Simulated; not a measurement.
# Hg2TeO: how the settings move a single-point run, part 2 of 2

Aim: see which settings change the result for Hg2TeO, by how much, and at what cost. The cell is built on a prototype (ordering on zincblende) and needn't be the phase found in nature.

Reference level DFT, r2SCAN, plane waves, PAW. The steps go on from the part before.

### 6 Changed: occupations.method gaussian, occupations.width 0.05

File input.yaml:

```yaml
crystal:
  lattice:
    - [2.0298973275, 1.1719617685, 7.1161181455]
    - [-2.0298973275, 1.1719617685, 7.1161181455]
    - [0.0, -2.3439235369, 7.1161181455]
  atoms:
    - { symbol: O, position: [-0.00057079, -0.00057079, -0.00057079] }
    - { symbol: Te, position: [0.5070346251, 0.5070346251, 0.5070346251] }
    - { symbol: Hg, position: [0.6420796031, 0.6420796031, 0.6420796031] }
    - { symbol: Hg, position: [0.1014565619, 0.1014565619, 0.1014565619] }
kpoints:
  mp_grid: { grid: [6, 6, 6] }
hamiltonian:
  xc: r2scan
scf:
  occupations: { method: gaussian, width: 0.05 }
  n_extra_bands: 5
output:
  forces: true
  stress: true
  eigenvalues: true
```

The run is started by

```bash
> dft run input.yaml --threads 4 --pin off --max-ram 3686MiB --backend cpu --events-out ev --progress --plain --runs-dir out
```

Standard output, cut to the lines that bear on the results:

```text
Warning: RAYON_NUM_THREADS=4 ignored (pool sized by the plan → 4); use --threads N
[...]
scf.n_extra_bands = 5 over 31 filled bands (N_el = 62.0): the run solves 36 bands
[...]
Pseudopotentials: kind: paw
Pseudopotential: O, paw, valence charge 6, recommended cutoff 500 eV (meta_gga), O.paw
Pseudopotential: Te, paw, valence charge 16, recommended cutoff 500 eV (meta_gga), Te.paw
Pseudopotential: Hg, paw, valence charge 20, recommended cutoff 500 eV (meta_gga), Hg.paw
Functional definition: r2SCAN
[...]
Crystal: 4 atoms, lattice volume = 101.574 Å³
Basis set: ecut = 500 eV, 2587 PW (Γ), FFT grids on a1−a3, a2−a3, a3, exchange–correlation on 120×120×240 points (64 copies of the dense FFT grid, shifted against one another)
Bands: 36, of which v1, the nominal top of the filled ones, is band 31 counted from 1 (30 counted from 0)
Symmetry: 6 space group operations
[...]
SCF iter   1: F=—  HF=-35216.608609 eV  |F-HF|=—  |Δ(HF+E_count)|=         —  Δρ=8.35e-3  dr2=6.62e-2  dr2_τ=6.90e-2  ethr=1.77e-3  ⟨swp⟩=6.3  Hψ=4495  notcnv=0
[...]
SCF iter   9: F=-35216.618097 eV  HF=-35216.618097 eV  |F-HF|=1.00e-8  |Δ(HF+E_count)|=   8.05e-8  Δρ=3.62e-6  dr2=1.39e-8  dr2_τ=9.18e-10  ethr=1.61e-10  ⟨swp⟩=9.1  Hψ=4790  notcnv=0
[...]
SCF converged after 9 iterations
Free energy (F): -35216.618097 eV
[...]
E sigma→0 (E₀):  -35216.616144 eV
Entropy (-TS):   -0.003906 eV (-0.976 meV/atom)
Fermi energy:    9.364470 eV
[...]
--- Forces (eV/Å), atoms counted from 1 ---
  atom   1  O      0.00000000    -0.00000000    -0.00070968
  atom   2  Te    -0.00000000     0.00000000     0.00060940
  atom   3  Hg    -0.00000000    -0.00000000    -0.00020474
  atom   4  Hg     0.00000000     0.00000000     0.00025331
[...]
--- Stress (GPa, compression-positive) ---
       -0.005512      -0.000000      -0.000000
       -0.000000      -0.005512       0.000000
       -0.000000       0.000000       0.001803
  P = ⅓ Tr σ = -0.0031 GPa (-0.031 kbar)
--- Band table (eV; the first three rows and the last of 32) ---
[...]
```

Wall time 14 s (4 threads of Arm Neoverse N1, shared host); peak memory 0.61 GiB.

Changing the smearing leaves the energy as it was (0.0 meV/atom).

### 7 Changing settings: dispersion rvv10

File input.yaml:

```yaml
crystal:
  lattice:
    - [2.0298973275, 1.1719617685, 7.1161181455]
    - [-2.0298973275, 1.1719617685, 7.1161181455]
    - [0.0, -2.3439235369, 7.1161181455]
  atoms:
    - { symbol: O, position: [-0.00057079, -0.00057079, -0.00057079] }
    - { symbol: Te, position: [0.5070346251, 0.5070346251, 0.5070346251] }
    - { symbol: Hg, position: [0.6420796031, 0.6420796031, 0.6420796031] }
    - { symbol: Hg, position: [0.1014565619, 0.1014565619, 0.1014565619] }
kpoints:
  mp_grid: { grid: [6, 6, 6] }
hamiltonian:
  xc: r2scan
  dispersion: rvv10
scf:
  occupations: { method: fermi_dirac, width: 0.02 }
  n_extra_bands: 5
output:
  forces: true
  stress: true
  eigenvalues: true
```

The run is started by

```bash
> dft run input.yaml --threads 4 --pin off --max-ram 3686MiB --backend cpu --events-out ev --progress --plain --runs-dir out
```

Standard output, cut to the lines that bear on the results:

```text
Warning: RAYON_NUM_THREADS=4 ignored (pool sized by the plan → 4); use --threads N
[...]
scf.n_extra_bands = 5 over 31 filled bands (N_el = 62.0): the run solves 36 bands
[...]
Pseudopotentials: kind: paw
Pseudopotential: O, paw, valence charge 6, recommended cutoff 500 eV (meta_gga), O.paw
Pseudopotential: Te, paw, valence charge 16, recommended cutoff 500 eV (meta_gga), Te.paw
Pseudopotential: Hg, paw, valence charge 20, recommended cutoff 500 eV (meta_gga), Hg.paw
Functional definition: r2SCAN+rVV10
[...]
Crystal: 4 atoms, lattice volume = 101.574 Å³
Basis set: ecut = 500 eV, 2587 PW (Γ), FFT grids on a1−a3, a2−a3, a3, exchange–correlation on 144×144×256 points (64 copies of the dense FFT grid, shifted against one another)
Bands: 36, of which v1, the nominal top of the filled ones, is band 31 counted from 1 (30 counted from 0)
Symmetry: 6 space group operations
[...]
SCF iter   1: F=—  HF=-35207.880866 eV  |F-HF|=—  |Δ(HF+E_count)|=         —  Δρ=7.46e-3  dr2=4.65e-2  dr2_τ=6.72e-2  ethr=1.77e-3  ⟨swp⟩=6.9  Hψ=4587  notcnv=0
[...]
SCF iter   8: F=-35207.900123 eV  HF=-35207.900123 eV  |F-HF|=2.81e-8  |Δ(HF+E_count)|=  8.51e-10  Δρ=1.01e-5  dr2=7.39e-8  dr2_τ=1.23e-8  ethr=1.61e-10  ⟨swp⟩=7.0  Hψ=5635  notcnv=0
[...]
SCF converged after 8 iterations
Free energy (F): -35207.900123 eV
[...]
E sigma→0 (E₀):  -35207.898219 eV
Entropy (-TS):   -0.003809 eV (-0.952 meV/atom)
Fermi energy:    9.342620 eV
[...]
--- Forces (eV/Å), atoms counted from 1 ---
  atom   1  O      0.00000000    -0.00000000    -0.00885483
  atom   2  Te    -0.00000000     0.00000000     0.00336823
  atom   3  Hg    -0.00000000     0.00000000     0.02065981
  atom   4  Hg     0.00000000    -0.00000000    -0.01508247
[...]
--- Stress (GPa, compression-positive) ---
       -1.169846      -0.000000       0.000000
       -0.000000      -1.169846       0.000000
        0.000000       0.000000      -1.102969
  P = ⅓ Tr σ = -1.1476 GPa (-11.476 kbar)
--- Band table (eV; the first three rows and the last of 32) ---
[...]
```

Wall time 20 s (4 threads of Arm Neoverse N1, shared host); peak memory 0.76 GiB.

Changing the dispersion term moves the energy by +2.18 eV/atom, and the pressure goes from 0.0 to -1.1 GPa. Cost: 8 SCF cycles against 9.

### 8 The same system, input altered

File input.yaml:

```yaml
crystal:
  lattice:
    - [2.0298973275, 1.1719617685, 7.1161181455]
    - [-2.0298973275, 1.1719617685, 7.1161181455]
    - [0.0, -2.3439235369, 7.1161181455]
  atoms:
    - { symbol: O, position: [-0.00057079, -0.00057079, -0.00057079] }
    - { symbol: Te, position: [0.5070346251, 0.5070346251, 0.5070346251] }
    - { symbol: Hg, position: [0.6420796031, 0.6420796031, 0.6420796031] }
    - { symbol: Hg, position: [0.1014565619, 0.1014565619, 0.1014565619] }
kpoints:
  mp_grid: { grid: [6, 6, 6] }
hamiltonian:
  xc: r2scan
scf:
  occupations: { method: fermi_dirac, width: 0.02 }
  n_extra_bands: 5
  convergence: { dr2_threshold: 0.0001 }
  max_iter: 85
output:
  forces: true
  stress: true
  eigenvalues: true
```

The run is started by

```bash
> dft run input.yaml --threads 4 --pin off --max-ram 3686MiB --backend cpu --events-out ev --progress --plain --runs-dir out
```

Standard output, cut to the lines that bear on the results:

```text
Warning: scf.convergence.dr2_threshold = 1e-4 eV is looser than this run's default, which is 1e-7 eV or tighter. The error in the forces grows as the threshold's square root, so leave the key out unless less accurate forces are enough
Warning: output.stress: scf.convergence.dr2_threshold = 1e-4 eV is looser than the 4e-10 eV advised for a printed stress (1e-10 eV for each atom of the cell: 4). What an SCF threshold leaves in a stress goes as its square root, and in the free energy as the threshold itself, and one [...]
Warning: RAYON_NUM_THREADS=4 ignored (pool sized by the plan → 4); use --threads N
[...]
scf.n_extra_bands = 5 over 31 filled bands (N_el = 62.0): the run solves 36 bands
[...]
Pseudopotentials: kind: paw
Pseudopotential: O, paw, valence charge 6, recommended cutoff 500 eV (meta_gga), O.paw
Pseudopotential: Te, paw, valence charge 16, recommended cutoff 500 eV (meta_gga), Te.paw
Pseudopotential: Hg, paw, valence charge 20, recommended cutoff 500 eV (meta_gga), Hg.paw
Functional definition: r2SCAN
[...]
Crystal: 4 atoms, lattice volume = 101.574 Å³
[...]
Bands: 36, of which v1, the nominal top of the filled ones, is band 31 counted from 1 (30 counted from 0)
Symmetry: 6 space group operations
Space group: R3m (ITA 160), of the structure as read, at distance tolerance 4.7e-5 Å
k-points: 32 of 216 (time reversal used)
[...]
SCF iter   1: F=—  HF=-35216.608609 eV  |F-HF|=—  |Δ(HF+E_count)|=         —  Δρ=8.35e-3  dr2=6.63e-2  dr2_τ=6.90e-2  ethr=1.77e-3  ⟨swp⟩=6.9  Hψ=4582  notcnv=0
[...]
SCF iter   6: F=-35216.618084 eV  HF=-35216.618095 eV  |F-HF|=1.06e-5  |Δ(HF+E_count)|=   2.34e-5  Δρ=1.12e-4  dr2=1.66e-5  dr2_τ=1.62e-6  ethr=1.61e-7  ⟨swp⟩=6.6  Hψ=5304  notcnv=0
[...]
SCF converged after 6 iterations
Free energy (F): -35216.618084 eV
[...]
E sigma→0 (E₀):  -35216.616173 eV
Entropy (-TS):   -0.003823 eV (-0.956 meV/atom)
Fermi energy:    9.365959 eV
[...]
--- Forces (eV/Å), atoms counted from 1 ---
  atom   1  O      0.00000000    -0.00000000    -0.00113762
  atom   2  Te    -0.00000000    -0.00000000    -0.00052874
  atom   3  Hg    -0.00000000     0.00000000     0.00006598
  atom   4  Hg     0.00000000     0.00000000     0.00002798
[...]
--- Stress (GPa, compression-positive) ---
       -0.004218      -0.000000      -0.000000
       -0.000000      -0.004218       0.000000
       -0.000000       0.000000       0.000324
  P = ⅓ Tr σ = -0.0027 GPa (-0.027 kbar)
--- Band table (eV; the first three rows and the last of 32) ---
[...]
```

Run time: 14 s. Hardware: 4 threads of Arm Neoverse N1, shared host; peak memory 0.62 GiB.

### 9 A look at that input

The run converged and reported no error, with warnings (force scf threshold loose, published levels not confirmed, stress scf threshold loose). Its log warns: «scf.convergence.dr2_threshold = 1e-4 eV is looser than this run's default, which is 1e-7 eV or tighter. The error in the forces grows as the threshold's square root ...»

Look at the input: scf.convergence.dr2_threshold is 0.0001. The threshold is looser than the default, so the loop may stop short of self-consistency.

To undo it: delete scf.convergence.dr2_threshold (the default then holds).

The changed convergence setting doesn't alter the result here (within 0.5 meV/atom). Cost: 6 SCF cycles against 9.

### 10 Side by side

The summary covers parts 1 to 2.

| run | ending | energy change | pressure (GPa) | gap (eV) | force (eV/Å) | cycles | time |
| --- | --- | --- | --- | --- | --- | --- | --- |
| reference | converged | 0 | 0.0 | 0.00 | 0.00 | 9 | 15 s |
| 1: mp_grid.grid [2, 2, 2] | converged | +210.0 meV/atom | 1.7 | 0.00 | 0.42 | 11 | 4.5 s |
| 2: occupations.width 0.001 | converged | +0.2 meV/atom (σ→0) | 0.0 | 0.00 | 0.00 | 14 | 19 s |
| 3: xc_grid 1 | converged | +0.1 meV/atom | 0.0 | 0.00 | 0.01 | 9 | 13 s |
| 4: occupations.method gaussian, occupations.width 0.05 | converged | 0.0 meV/atom (σ→0) | 0.0 | 0.00 | 0.00 | 9 | 14 s |
| 5: dispersion rvv10 | converged | +2.18 eV/atom (offset of the dispersion model) | -1.1 | 0.00 | 0.02 | 8 | 20 s |
| 6: dr2_threshold 0.0001 | converged | 0.0 meV/atom | 0.0 | 0.00 | 0.00 | 6 | 14 s |

Residual by cycle in the longest SCF loop of each run; runs are numbered as in the table. The quantity is the density residual dr2, in eV.

| cycle | reference | run 1 | run 2 | run 3 | run 4 | run 5 | run 6 |
| --- | --- | --- | --- | --- | --- | --- | --- |
| 1 | 0.0663 | 0.242 | 0.0646 | 0.0662 | 0.0662 | 0.0465 | 0.0663 |
| 2 | 0.0379 | 0.0389 | 0.015 | 0.0378 | 0.0368 | 0.0129 | 0.0379 |
| 3 | 0.00434 | 0.0135 | 0.00917 | 0.00433 | 0.00427 | 0.00282 | 0.00433 |
| 5 | 1.6e-4 | 3.1e-4 | 0.00362 | 1.6e-4 | 1.5e-4 | 1.6e-4 | 1.6e-4 |
| 6 | 1.7e-5 | 1.4e-4 | 0.00232 | 1.7e-5 | 1.7e-5 | 2.0e-5 | 1.7e-5 |
| 7 | 1.7e-6 | 6.8e-5 | 8.9e-4 | 1.8e-6 | 2.0e-6 | 1.6e-6 | - |
| 8 | 1.4e-7 | 1.7e-5 | 2.0e-4 | 1.4e-7 | 1.3e-7 | 7.4e-8 | - |
| 9 | 1.4e-8 | 3.2e-6 | 4.8e-5 | 1.4e-8 | 1.4e-8 | - | - |
| 10 | - | 6.4e-7 | 2.6e-5 | - | - | - | - |
| 12 | - | - | 1.5e-6 | - | - | - | - |
| 13 | - | - | 1.4e-7 | - | - | - | - |
| 14 | - | - | 6.9e-9 | - | - | - | - |

Semilocal functionals close small gaps, so the missing gap need not be the real solid's. Of the variants the dearest is «dispersion rvv10» (20 s), the cheapest «mp_grid.grid [2, 2, 2]» (4.5 s), on a shared host.
